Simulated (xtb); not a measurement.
# C5H6O2 (furfuryl alcohol) at GFN2-xTB

We compute a structure relaxation of C5H6O2 (furfuryl alcohol). 

The calculation is run with xtb 6.7.1.

4 further runs of the same task are left out: 4 set aside as unsound or not needed.

### Step 1. The structure to begin with

The species is C5H6O2 (13 atoms), meant as a singlet with charge 0. As SMILES, `OCc1ccco1`. The coordinates come from a GFN2-xTB relaxation. This is one conformer, not always the lowest. The run starts from this shape.

Bond lengths: O1–C2 1.413 Å, C2–C3 1.496 Å, C3–C4 1.366 Å, C4–C5 1.416 Å, C5–C6 1.360 Å, C3–O7 1.348 Å, C6–O7 1.342 Å, O1–H8 0.964 Å, C2–H9 1.101 Å, C2–H10 1.092 Å, C4–H11 1.072 Å, C5–H12 1.071 Å, C6–H13 1.072 Å. Some angles: O1–C2–C3 112.8°, C2–C3–C4 131.1°, C2–C3–O7 119.0°, C4–C3–O7 109.9°, C3–C4–C5 106.2°, C4–C5–C6 105.8°, C5–C6–O7 110.7°, C3–O7–C6 107.4°, O1–C2–H9 110.1°, O1–C2–H10 105.8°.

### Step 2. A geometry optimisation at GFN2-xTB

.CHRG reads:

```
0
```

.UHF reads:

```
0
```

geom.xyz reads:

```xyz
13

O     -2.26386     1.15572    -0.13514
C     -0.98020     1.26999    -0.71353
C      0.00156     0.29451    -0.14440
C      0.11786    -1.05756    -0.30235
C      1.20510    -1.45884     0.51100
C      1.66488    -0.32326     1.10068
O      0.94271     0.73902     0.71239
H     -2.56739     0.24560    -0.22542
H     -1.04294     1.13539    -1.80402
H     -0.64623     2.28620    -0.49604
H     -0.48576    -1.68815    -0.92396
H      1.58571    -2.45194     0.63330
H      2.46857    -0.14668     1.78749
```

On the command line:

```
$ xtb geom.xyz --opt vtight --gfn 2 > out.txt
```

The program printed:

```text
* xtb version 6.7.1
[...]
          :  # basis functions                  34          :
[...]
          :  # electrons                        38          :
[...]
          :  Hamiltonian                  GFN2-xTB          :
[...]
          :  net charge                          0          :
          :  unpaired electrons                  0          :
[...]
   *** convergence criteria satisfied after 11 iterations ***
[...]
   *** GEOMETRY OPTIMIZATION CONVERGED AFTER 32 ITERATIONS ***
[...]
   *** convergence criteria satisfied after 3 iterations ***
[...]
         ::                     SUMMARY                     ::
         :::::::::::::::::::::::::::::::::::::::::::::::::::::
         :: total energy             -21.870900957822 Eh    ::
         :: gradient norm              0.000018558927 Eh/a0 ::
         :: HOMO-LUMO gap              4.782673705823 eV    ::
         ::.................................................::
         :: SCC energy               -22.134304145805 Eh    ::
         :: -> isotropic ES            0.031610359616 Eh    ::
         :: -> anisotropic ES          0.001993549501 Eh    ::
         :: -> anisotropic XC          0.003387320768 Eh    ::
         :: -> dispersion             -0.008022535123 Eh    ::
         :: repulsion energy           0.263403187983 Eh    ::
         :: add. restraining           0.000000000000 Eh    ::
         :: total charge               0.000000000000 e     ::
         :::::::::::::::::::::::::::::::::::::::::::::::::::::
[...]
        19        2.0000           -0.3931578             -10.6984 (HOMO)
        20                         -0.2173978              -5.9157 (LUMO)
[...]
     #   Z          covCN         q      C6AA      α(0)
     1   8 O        1.655    -0.433    21.492     6.258
     2   6 C        3.675     0.072    19.600     6.343
     3   6 C        3.108     0.091    25.840     8.329
     4   6 C        3.025    -0.071    29.753     8.947
     5   6 C        3.012    -0.064    29.565     8.919
     6   6 C        3.070     0.067    26.431     8.430
     7   8 O        1.731    -0.179    17.002     5.567
     8   1 H        0.805     0.291     0.748     1.359
     9   1 H        0.923     0.033     2.547     2.496
    10   1 H        0.924     0.071     2.076     2.253
    11   1 H        0.926     0.033     2.540     2.492
    12   1 H        0.926     0.040     2.453     2.449
    13   1 H        0.926     0.049     2.329     2.387
[...]
molecular dipole:
                 x           y           z       tot (Debye)
 q only:        0.218      -0.471      -0.283
   full:        0.312      -0.658      -0.362       2.067
molecular quadrupole (traceless):
[...]
          | TOTAL ENERGY              -21.870900957822 Eh   |
          | GRADIENT NORM               0.000018558927 Eh/α |
          | HOMO-LUMO GAP               4.782673705823 eV   |
           -------------------------------------------------
[...]
```

Standard error:

```text
normal termination of xtb
```

It also wrote xtbopt.xyz:

```text
13
 energy: -21.870900957822 gnorm: 0.000018558927 xtb: 6.7.1
O           -2.28381503635787        1.11348626831021       -0.18141525572086
C           -0.98033609645015        1.27977439926465       -0.69546695224503
C           -0.00140415120483        0.29844648434293       -0.13090539986664
C            0.09198219832289       -1.05773947400456       -0.26700631682064
C            1.19729308368032       -1.45970692174832        0.52115738499989
C            1.69058764050696       -0.32032051887909        1.07527292882645
O            0.97115983022343        0.74479273604877        0.68913157019900
H           -2.56346375251878        0.20282786632063       -0.32651985043480
H           -0.99351885331501        1.19839867200128       -1.79368877451164
H           -0.67523568085294        2.29044960482564       -0.41757851073865
H           -0.53802900911560       -1.69230514179386       -0.85758900628473
H            1.56735323662268       -2.45574692551607        0.65109562226634
H            2.51743659045892       -0.14235704917225        1.73351256033132
```

It took 0.28 s on 1 thread of Intel Xeon Platinum 8259CL at 2.50GHz (Skylake/Cascade Lake), shared host.

The path in brief:

```
step  energy from the first frame kept (eV)
   0                                 0.0000
   2                                -0.0001
   4                                -0.0001
   6                                -0.0003
   8                                -0.0003
  10                                -0.0004
  12                                -0.0004
  14                                -0.0004
  16                                -0.0004
  18                                -0.0005
  20                                -0.0005
  22                                -0.0005
  24                                -0.0005
  26                                -0.0005
  28                                -0.0005
  30                                -0.0005
  31                                -0.0005
```

After the run. Bond lengths: O1–C2 1.411 Å, C2–C3 1.497 Å, C3–C4 1.366 Å, C4–C5 1.416 Å, C5–C6 1.360 Å, C3–O7 1.348 Å, C6–O7 1.342 Å, O1–H8 0.964 Å, C2–H9 1.101 Å, C2–H10 1.092 Å, C4–H11 1.072 Å, C5–H12 1.070 Å, C6–H13 1.072 Å. Some angles: O1–C2–C3 112.9°, C2–C3–C4 131.1°, C2–C3–O7 119.0°, C4–C3–O7 109.9°, C3–C4–C5 106.2°, C4–C5–C6 105.8°, C5–C6–O7 110.7°, C3–O7–C6 107.4°, O1–C2–H9 110.1°, O1–C2–H10 105.9°.

### Step 3. What came out

Level: GFN2-xTB.

| quantity | value |
| --- | --- |
| total energy at the end | -21.87090 Eh |
| dipole moment | 2.07 D |
| HOMO energy | -10.70 eV |
| LUMO energy | -5.92 eV |
| HOMO–LUMO gap | 4.78 eV |
| dispersion energy | -21.06 kJ/mol |
| mean polarisability (D4 model) | 66.2 bohr³ |

What this shows: At the final geometry: Bond lengths: O1–C2 1.411 Å, C2–C3 1.497 Å, C3–C4 1.366 Å, C4–C5 1.416 Å, C5–C6 1.360 Å, C3–O7 1.348 Å, C6–O7 1.342 Å, O1–H8 0.964 Å, C2–H9 1.101 Å, C2–H10 1.092 Å, C4–H11 1.072 Å, C5–H12 1.070 Å, C6–H13 1.072 Å. Some angles: O1–C2–C3 112.9°, C2–C3–C4 131.1°, C2–C3–O7 119.0°, C4–C3–O7 109.9°, C3–C4–C5 106.2°, C4–C5–C6 105.8°, C5–C6–O7 110.7°, C3–O7–C6 107.4°, O1–C2–H9 110.1°, O1–C2–H10 105.9°. The optimisation took 32 steps and changed the energy by -0.001 eV. Mulliken charges run from -0.43 on O1 to +0.29 on H8.
